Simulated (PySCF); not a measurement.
# C₆H₆F₃N: runs on many settings

Aim: see how C₆H₆F₃N (`C/N=C/CC#CC(F)(F)F`) answers to the choice of functional, basis, grid and SCF options.

Computed with PySCF 2.14.0, with density-fitted response routines of our own, on a single molecule, in the gas phase or a continuum. Atoms count from 0, in the outputs and in this text.

### 1 The molecule as given

16 atoms, charge 0, multiplicity 1; geometry from: GFN2-xTB.

Bonds of the start (Å): C0–N1 1.43, N1–C2 1.25, C2–C3 1.50, C3–C4 1.44, C4–C5 1.20, C5–C6 1.45, C6–F7 1.34, C6–F8 1.34, C6–F9 1.34, C0–H10 1.09, C0–H11 1.10, C0–H12 1.09, C2–H13 1.10, C3–H14 1.09, C3–H15 1.09.

### 2 Nuclear shieldings: KT2/pcSseg-1

The job: settings as JSON, then the geometry in Å.

```
{"job": {"kind": "nmr", "xc": "KT2", "basis": "pcSseg-1", "pop": false}, "charge": 0, "multiplicity": 1}
C      3.188573     0.319074    -0.770033
N      2.217092     0.205495     0.268260
C      1.179576    -0.474888     0.108470
C      0.169252    -0.583157     1.215688
C     -1.137723    -0.230252     0.724403
C     -2.201218     0.067935     0.255183
C     -3.493684     0.439954    -0.290586
F     -4.371168     0.789786     0.664380
F     -3.404274     1.483716    -1.132371
F     -4.060045    -0.563466    -0.983550
H      4.141211    -0.047077    -0.386164
H      2.923907    -0.228215    -1.684514
H      3.309229     1.377936    -1.000267
H      0.935724    -1.018307    -0.815907
H      0.455563     0.083133     2.031753
H      0.140385    -1.612723     1.586294
```

Level: GIAO KT2/pcSseg-1 NMR shielding, non-relativistic, gas phase.

On the command line:

```console
$ OMP_NUM_THREADS=1 python probes_run.py task.json out
```

The driver reads the jobs from task.json and runs them one after another.

The program printed:

```text
coarse grid: 14560 points
cycle   1  E = -594.8977287826  dE =  1.537e+00  |g| = 1.161e+00  |ddm| = 4.038e+00
cycle   2  E = -594.3479110277  dE =  5.498e-01  |g| = 2.162e+00  |ddm| = 3.070e+00
cycle   3  E = -595.1057962425  dE = -7.579e-01  |g| = 3.030e-01  |ddm| = 2.282e+00
cycle   4  E = -595.1224363800  dE = -1.664e-02  |g| = 1.617e-01  |ddm| = 3.893e-01
cycle   5  E = -595.1280885044  dE = -5.652e-03  |g| = 5.976e-02  |ddm| = 1.526e-01
cycle   6  E = -595.1288175635  dE = -7.291e-04  |g| = 3.017e-02  |ddm| = 7.283e-02
cycle   7  E = -595.1290252657  dE = -2.077e-04  |g| = 6.355e-03  |ddm| = 2.768e-02
cycle   8  E = -595.1290349636  dE = -9.698e-06  |g| = 1.066e-03  |ddm| = 7.617e-03
final grid: 145288 points
cycle   9  E = -595.2530427671  dE = -2.707e-04  |g| = 4.166e-02  |ddm| = 1.734e-01
cycle  10  E = -595.2524919132  dE =  5.509e-04  |g| = 7.204e-02  |ddm| = 1.138e-01
cycle  11  E = -595.2533137626  dE = -8.218e-04  |g| = 3.341e-03  |ddm| = 7.785e-02
cycle  12  E = -595.2533154206  dE = -1.658e-06  |g| = 2.063e-03  |ddm| = 4.051e-03
cycle  13  E = -595.2533163579  dE = -9.373e-07  |g| = 6.047e-04  |ddm| = 1.816e-03
cycle  14  E = -595.2533164564  dE = -9.852e-08  |g| = 1.356e-04  |ddm| = 7.188e-04
cycle  15  E = -595.2533164593  dE = -2.872e-09  |g| = 8.214e-05  |ddm| = 1.752e-04
cycle  16  E = -595.2533164608  dE = -1.518e-09  |g| = 1.581e-05  |ddm| = 7.437e-05
cycle  17  E = -595.2533164609  dE = -6.162e-11  |g| = 4.805e-06  |ddm| = 2.121e-05
converged SCF energy = -595.2533164609

GIAO shielding tensors (ppm)
atom      isotropic    diamagn.    paramagn.     s11        s22        s33       span
  0 C      134.783     248.446    -113.663    109.608    117.434    177.308     67.700
  1 N      -90.515     327.065    -417.580   -407.965   -103.421    239.840    647.806
  2 C       37.829     258.137    -220.308    -50.290     68.644     95.134    145.424
  3 C      155.040     255.416    -100.376    139.771    152.096    173.252     33.482
  4 C      101.514     261.921    -160.407     24.257     27.896    252.389    228.132
  5 C      113.594     256.620    -143.026     35.125     40.044    265.613    230.489
  6 C       62.268     250.680    -188.412     55.365     65.584     65.856     10.491
  7 F      215.045     472.105    -257.060    125.411    191.714    328.009    202.599
  8 F      214.631     476.582    -261.951    124.617    192.653    326.623    202.006
  9 F      215.402     474.337    -258.934    124.962    193.317    327.928    202.966
 10 H       27.695      26.667       1.029     24.818     26.296     31.971      7.153
 11 H       28.492      30.087      -1.595     26.558     27.071     31.846      5.289
 12 H       27.656      28.992      -1.336     24.958     26.353     31.658      6.700
 13 H       24.081      33.809      -9.728     22.342     24.508     25.393      3.051
 14 H       28.164      30.497      -2.333     24.171     27.443     32.877      8.706
 15 H       28.198      28.693      -0.495     23.865     27.565     33.166      9.301
```

It took 1.8 min on 1 thread, shared host.

Shifts follow as δ = σ(reference) − σ, with reference shieldings (ppm) from runs at the same level and on the same kind of geometry: ¹H TMS 31.62, ¹³C TMS 185.6, ¹⁹F CFCl3 131.4, ¹⁵N NH3 266.5. The references are single molecules in the gas phase, so shifts against H2O, NH3, PH3, H3PO4 or CFCl3 are not on the usual liquid scales and can be off by tens of ppm. Atoms listed in one row are averaged.

```
        atoms                              environment  σ (ppm)  δ (ppm)
           C2                               C=N carbon     37.8    147.8
           C6                               CF3 carbon     62.3    123.3
           C4                            alkyne carbon    101.5     84.1
           C5                            alkyne carbon    113.6     72.0
           C0                methyl carbon bonded to N    134.8     50.8
           C3                      propargylic sp3 CH2    155.0     30.6
          H13                 hydrogen on a C=N carbon    24.08     7.54
H10, H11, H12  hydrogen on a methyl carbon bonded to N    27.95     3.68
     H14, H15        hydrogen on a propargylic sp3 CH2    28.18     3.44
           N1                           imine nitrogen    -90.5    357.0
   F7, F8, F9                  fluorine of a CF3 group    215.0    -83.6
```

### 3 Nuclear shieldings: PBE0/pcSseg-1 in cyclohexane

The job, as its differences from that of step 2:

```diff
@@ -1,2 +1,2 @@
-{"job": {"kind": "nmr", "xc": "KT2", "basis": "pcSseg-1", "pop": false}, "charge": 0, "multiplicity": 1}
+{"job": {"kind": "nmr", "xc": "PBE0", "basis": "pcSseg-1", "solvent": "cyclohexane", "pop": true}, "charge": 0, "multiplicity": 1}
 C      3.188573     0.319074    -0.770033
```

Level: GIAO PBE0/pcSseg-1 NMR shielding, non-relativistic, IEF-PCM cyclohexane.

The program printed:

```text
coarse grid: 14560 points
cycle   1  E = -585.5321668880  dE =  1.657e+00  |g| = 9.435e-01  |ddm| = 3.996e+00
cycle   2  E = -585.3767302255  dE =  1.554e-01  |g| = 1.395e+00  |ddm| = 1.751e+00
cycle   3  E = -585.6876970126  dE = -3.110e-01  |g| = 1.435e-01  |ddm| = 1.040e+00
cycle   4  E = -585.6907030250  dE = -3.006e-03  |g| = 8.500e-02  |ddm| = 1.535e-01
cycle   5  E = -585.6922507318  dE = -1.548e-03  |g| = 2.496e-02  |ddm| = 6.620e-02
cycle   6  E = -585.6923820414  dE = -1.313e-04  |g| = 8.149e-03  |ddm| = 2.361e-02
cycle   7  E = -585.6923955822  dE = -1.354e-05  |g| = 2.506e-03  |ddm| = 7.137e-03
cycle   8  E = -585.6923968228  dE = -1.241e-06  |g| = 2.219e-04  |ddm| = 2.118e-03
final grid: 145288 points
cycle   9  E = -585.7702871165  dE = -5.154e-05  |g| = 7.808e-03  |ddm| = 5.400e-02
cycle  10  E = -585.7702831945  dE =  3.922e-06  |g| = 9.474e-03  |ddm| = 1.632e-02
cycle  11  E = -585.7703006877  dE = -1.749e-05  |g| = 1.298e-03  |ddm| = 8.403e-03
cycle  12  E = -585.7703010020  dE = -3.143e-07  |g| = 4.210e-04  |ddm| = 1.104e-03
cycle  13  E = -585.7703010350  dE = -3.306e-08  |g| = 1.617e-04  |ddm| = 3.470e-04
cycle  14  E = -585.7703010395  dE = -4.502e-09  |g| = 3.823e-05  |ddm| = 1.334e-04
cycle  15  E = -585.7703010398  dE = -2.692e-10  |g| = 1.940e-05  |ddm| = 3.843e-05
converged SCF energy = -585.7703010398

GIAO shielding tensors (ppm)
atom      isotropic    diamagn.    paramagn.     s11        s22        s33       span
  0 C      136.666     246.657    -109.990    112.616    119.079    178.304     65.688
  1 N     -113.641     327.524    -441.165   -464.211   -128.086    251.374    715.585
  2 C       26.731     257.176    -230.445    -75.903     55.770    100.325    176.229
  3 C      157.185     252.032     -94.847    142.191    153.586    175.776     33.585
  4 C       91.429     262.663    -171.234      7.625     10.705    255.956    248.331
  5 C      110.222     257.176    -146.953     27.769     32.281    270.617    242.848
  6 C       63.147     249.279    -186.132     57.966     65.656     65.819      7.853
  7 F      234.726     470.161    -235.435    144.016    217.038    343.124    199.108
  8 F      234.227     475.310    -241.083    143.099    217.730    341.852    198.753
  9 F      234.884     472.649    -237.765    143.449    218.191    343.012    199.563
 10 H       27.758      26.658       1.099     24.824     26.311     32.137      7.313
 11 H       28.502      29.455      -0.953     26.258     27.304     31.944      5.687
 12 H       27.720      28.581      -0.861     24.991     26.392     31.776      6.785
 13 H       23.979      33.229      -9.251     22.084     24.108     25.744      3.660
 14 H       28.227      30.038      -1.811     24.055     27.445     33.182      9.127
 15 H       28.259      28.475      -0.216     23.919     27.421     33.437      9.519
```

It took 84 s on 1 thread, shared host.

In short: δ C2 160.6, C6 124.1, C4 95.9, C5 77.1, H13 7.73, H10 3.71 ppm (means over like atoms).

### 4 J couplings: BP86/IGLO-II

The job, as its differences from that of step 3:

```diff
@@ -1,2 +1,2 @@
-{"job": {"kind": "nmr", "xc": "PBE0", "basis": "pcSseg-1", "solvent": "cyclohexane", "pop": true}, "charge": 0, "multiplicity": 1}
+{"job": {"kind": "j", "xc": "BP86", "basis": "IGLO-II", "scf": {"conv": 1e-11, "aux": "def2-qzvpp-jkfit"}}, "charge": 0, "multiplicity": 1}
 C      3.188573     0.319074    -0.770033
```

With the program's defaults for keys left out, this is: BP86/IGLO-II indirect spin-spin coupling, non-relativistic, gas phase.

The program printed:

```text
final grid: 145288 points
cycle   1  E = -586.4148459736  dE =  1.461e+00  |g| = 1.052e+00  |ddm| = 3.492e+00
cycle   2  E = -585.9373278746  dE =  4.775e-01  |g| = 2.018e+00  |ddm| = 1.898e+00
cycle   3  E = -586.5837441978  dE = -6.464e-01  |g| = 3.300e-01  |ddm| = 1.350e+00
cycle   4  E = -586.6024341016  dE = -1.869e-02  |g| = 1.751e-01  |ddm| = 3.028e-01
cycle   5  E = -586.6086273566  dE = -6.193e-03  |g| = 6.653e-02  |ddm| = 1.357e-01
cycle   6  E = -586.6094754428  dE = -8.481e-04  |g| = 3.228e-02  |ddm| = 5.410e-02
cycle   7  E = -586.6097021539  dE = -2.267e-04  |g| = 6.903e-03  |ddm| = 2.356e-02
cycle   8  E = -586.6097124477  dE = -1.029e-05  |g| = 1.095e-03  |ddm| = 5.362e-03
cycle   9  E = -586.6097126001  dE = -1.524e-07  |g| = 2.934e-04  |ddm| = 1.024e-03
cycle  10  E = -586.6097126159  dE = -1.579e-08  |g| = 1.414e-04  |ddm| = 3.047e-04
cycle  11  E = -586.6097125788  dE =  3.713e-08  |g| = 3.841e-05  |ddm| = 1.307e-04
cycle  12  E = -586.6097125791  dE = -2.728e-10  |g| = 1.255e-05  |ddm| = 3.677e-05
cycle  13  E = -586.6097125791  dE = -1.819e-11  |g| = 5.796e-06  |ddm| = 8.756e-06
cycle  14  E = -586.6097125791  dE =  2.274e-13  |g| = 5.246e-06  |ddm| = 5.636e-06
cycle  15  E = -586.6097125791  dE = -7.049e-12  |g| = 9.682e-07  |ddm| = 3.632e-06
converged SCF energy = -586.6097125791

Indirect spin-spin couplings (Hz)
  i      j    bonds     total        FC       PSO       DSO        SD
  0 C    8 F    7      0.330     0.355     0.022    -0.028    -0.019
  0 C   10 H    1    119.362   118.122     0.541     0.699         -
  0 C   11 H    1    108.901   107.647     0.510     0.744         -
  0 C   12 H    1    119.672   118.443     0.528     0.701         -
  0 C   13 H    3     11.868    12.091    -0.193    -0.030         -
  0 C   14 H    4     -0.480    -0.447     0.247    -0.280         -
  0 C   15 H    4     -1.255    -1.227     0.265    -0.293         -
  1 N    8 F    6     -0.669    -0.583    -0.077     0.016    -0.024
  1 N   10 H    2     -0.417    -0.567     0.087     0.062         -
  1 N   11 H    2      0.642     0.418     0.092     0.132         -
  1 N   12 H    2     -0.635    -0.788     0.094     0.058         -
  1 N   13 H    2      3.646     2.164     1.245     0.238         -
  1 N   14 H    3     -2.826    -3.088     0.333    -0.071         -
  1 N   15 H    3     -1.168    -1.372     0.073     0.131         -
  2 C    7 F    5      3.502     3.424     0.181    -0.111     0.007
  2 C    8 F    5      2.486     2.617    -0.004     0.006    -0.132
  2 C    9 F    5      0.207     0.181     0.022    -0.032     0.036
  2 C   10 H    3      6.883     7.063     0.290    -0.470         -
  2 C   11 H    3     11.860    12.300    -0.496     0.056         -
  2 C   12 H    3      7.024     7.200     0.293    -0.469         -
  2 C   13 H    1    140.216   139.753    -0.629     1.093         -
  2 C   14 H    2     -6.636    -6.427    -0.143    -0.065         -
  2 C   15 H    2     -6.668    -6.677     0.031    -0.022         -
  3 C    7 F    4     -0.993    -1.009     0.120    -0.135     0.032
  3 C    8 F    4     -1.238    -1.195     0.093    -0.137     0.001
  3 C    9 F    4     -0.998    -0.963     0.085    -0.137     0.016
  3 C   10 H    4     -1.394    -1.364     0.226    -0.256         -
  3 C   11 H    4     -0.383    -0.364     0.216    -0.235         -
  3 C   12 H    4     -1.264    -1.237     0.233    -0.260         -
  3 C   13 H    2     15.336    15.494     0.007    -0.165         -
  3 C   14 H    1    121.252   119.891     0.408     0.953         -
  3 C   15 H    1    115.065   113.434     0.700     0.931         -
  4 C    7 F    3      1.403     3.737    -0.238    -0.218    -1.879
  4 C    8 F    3      2.179     4.619    -0.335    -0.221    -1.883
  4 C    9 F    3      2.511     4.800    -0.200    -0.225    -1.865
  4 C   10 H    5      2.096     2.100     0.193    -0.196         -
  4 C   12 H    5      2.479     2.473     0.103    -0.097         -
  4 C   13 H    3      1.758     1.687    -0.103     0.175         -
  4 C   14 H    2     -8.174    -8.050    -0.074    -0.050         -
  4 C   15 H    2    -11.232   -11.111    -0.078    -0.043         -
  5 C    7 F    2     52.062    50.960    -0.599     0.094     1.606
  5 C    8 F    2     54.616    53.291    -0.370     0.102     1.593
  5 C    9 F    2     54.793    53.483    -0.405     0.099     1.617
  5 C   14 H    3      2.692     2.431     0.558    -0.298         -
  5 C   15 H    3      2.536     2.257     0.577    -0.298         -
  6 C    7 F    1   -388.554  -361.883   -35.088     1.405     7.012
  6 C    8 F    1   -386.748  -360.295   -34.940     1.408     7.079
  6 C    9 F    1   -386.226  -360.051   -34.711     1.406     7.130
  6 C   14 H    4     -1.783    -1.800     0.098    -0.081         -
  6 C   15 H    4     -1.890    -1.910     0.103    -0.083         -
  7 F    8 F    2      1.790   -18.068   -29.793    -0.378    50.029
  7 F    9 F    2      2.057   -17.939   -29.747    -0.379    50.122
  7 F   12 H    8      0.156     0.173     0.311    -0.326    -0.002
  7 F   14 H    5      3.930     4.087     0.171    -0.320    -0.009
  7 F   15 H    5      0.360     0.401     0.409    -0.500     0.050
  8 F    9 F    2      2.360   -16.488   -30.826    -0.369    50.043
  8 F   14 H    5      0.473     0.550     0.380    -0.488     0.031
  8 F   15 H    5      6.053     5.754     0.886    -0.811     0.224
  9 F   14 H    5      6.015     5.707     0.879    -0.797     0.227
  9 F   15 H    5      4.427     4.612     0.168    -0.327    -0.026
 10 H   11 H    2     -9.014    -8.898     2.504    -2.620         -
 10 H   12 H    2    -16.622   -16.508     2.467    -2.581         -
 10 H   13 H    4     -2.567    -2.354     1.096    -1.309         -
 10 H   15 H    5      3.841     3.922     0.663    -0.743         -
 11 H   12 H    2     -8.969    -8.854     2.486    -2.602         -
 11 H   13 H    4      0.167     0.071    -1.696     1.792         -
 11 H   14 H    5     -0.162    -0.038     1.118    -1.242         -
 12 H   13 H    4     -2.502    -2.290     1.092    -1.304         -
 12 H   15 H    5      3.282     3.393     1.176    -1.288         -
 13 H   14 H    3      6.611     6.791     2.543    -2.723         -
 13 H   15 H    3      1.541     1.602     0.524    -0.585         -
 14 H   15 H    2    -15.259   -15.271     2.186    -2.173         -
```

It took 2.5 min on 1 thread, shared host.

A choice of the couplings up to four bonds, sorted by the number of bonds, with means over like pairs; isotopes 13C, 19F, 1H, 15N:

```
   pair  bonds  J (Hz)  Fermi contact (Hz)  dihedral (°)
  C6–F7      1  -387.2              -360.7             –
 C2–H13      1   140.2               139.8             –
 C3–H14      1   118.2               116.7             –
 C0–H10      1   116.0               114.7             –
  C5–F7      2    53.8                52.6             –
 C3–H13      2    15.3                15.5             –
H14–H15      2   -15.3               -15.3             –
H10–H11      2   -11.5               -11.4             –
 C4–H14      2    -9.7                -9.6             –
 C2–H14      2    -6.7                -6.6             –
 N1–H13      2     3.6                 2.2             –
  F7–F8      2     2.1               -17.5             –
 C0–H13      3    11.9                12.1             0
 C2–H10      3     8.6                 8.9             –
H13–H14      3     4.1                 4.2             –
 C5–H14      3     2.6                 2.3             –
  C4–F7      3     2.0                 4.4             –
 N1–H14      3    -2.0                -2.2             –
 C4–H13      3     1.8                 1.7           -53
 C6–H14      4    -1.8                -1.9             –
H10–H13      4    -1.6                -1.5             –
  C3–F7      4    -1.1                -1.1             –
 C3–H10      4    -1.0                -1.0             –
```

The spin-dipole term was solved for some atoms only; pairs without it lack that part.

The response was solved for the nuclei of F, H alone, so couplings that need other nuclei can be missing.

Quadrupole couplings from the field gradients of the same density:

```
atom  isotope  eQq/h (MHz)     η
  N1      14N       -5.152  0.36
```

Joined with the shifts from before (KT2/pcSseg-1, unscaled), the couplings predict the line list below for 400 MHz.

¹H NMR δ 7.54 (tq, J = 4.1, 1.6 Hz, 1H), 3.68 (q, J = 1.3 Hz, 3H), 3.44 (dqq, J = 4.1, 3.5, 1.2 Hz, 2H). The letters are first-order; like nuclei with unlike couplings give more lines.

[end of part 1 of 2]
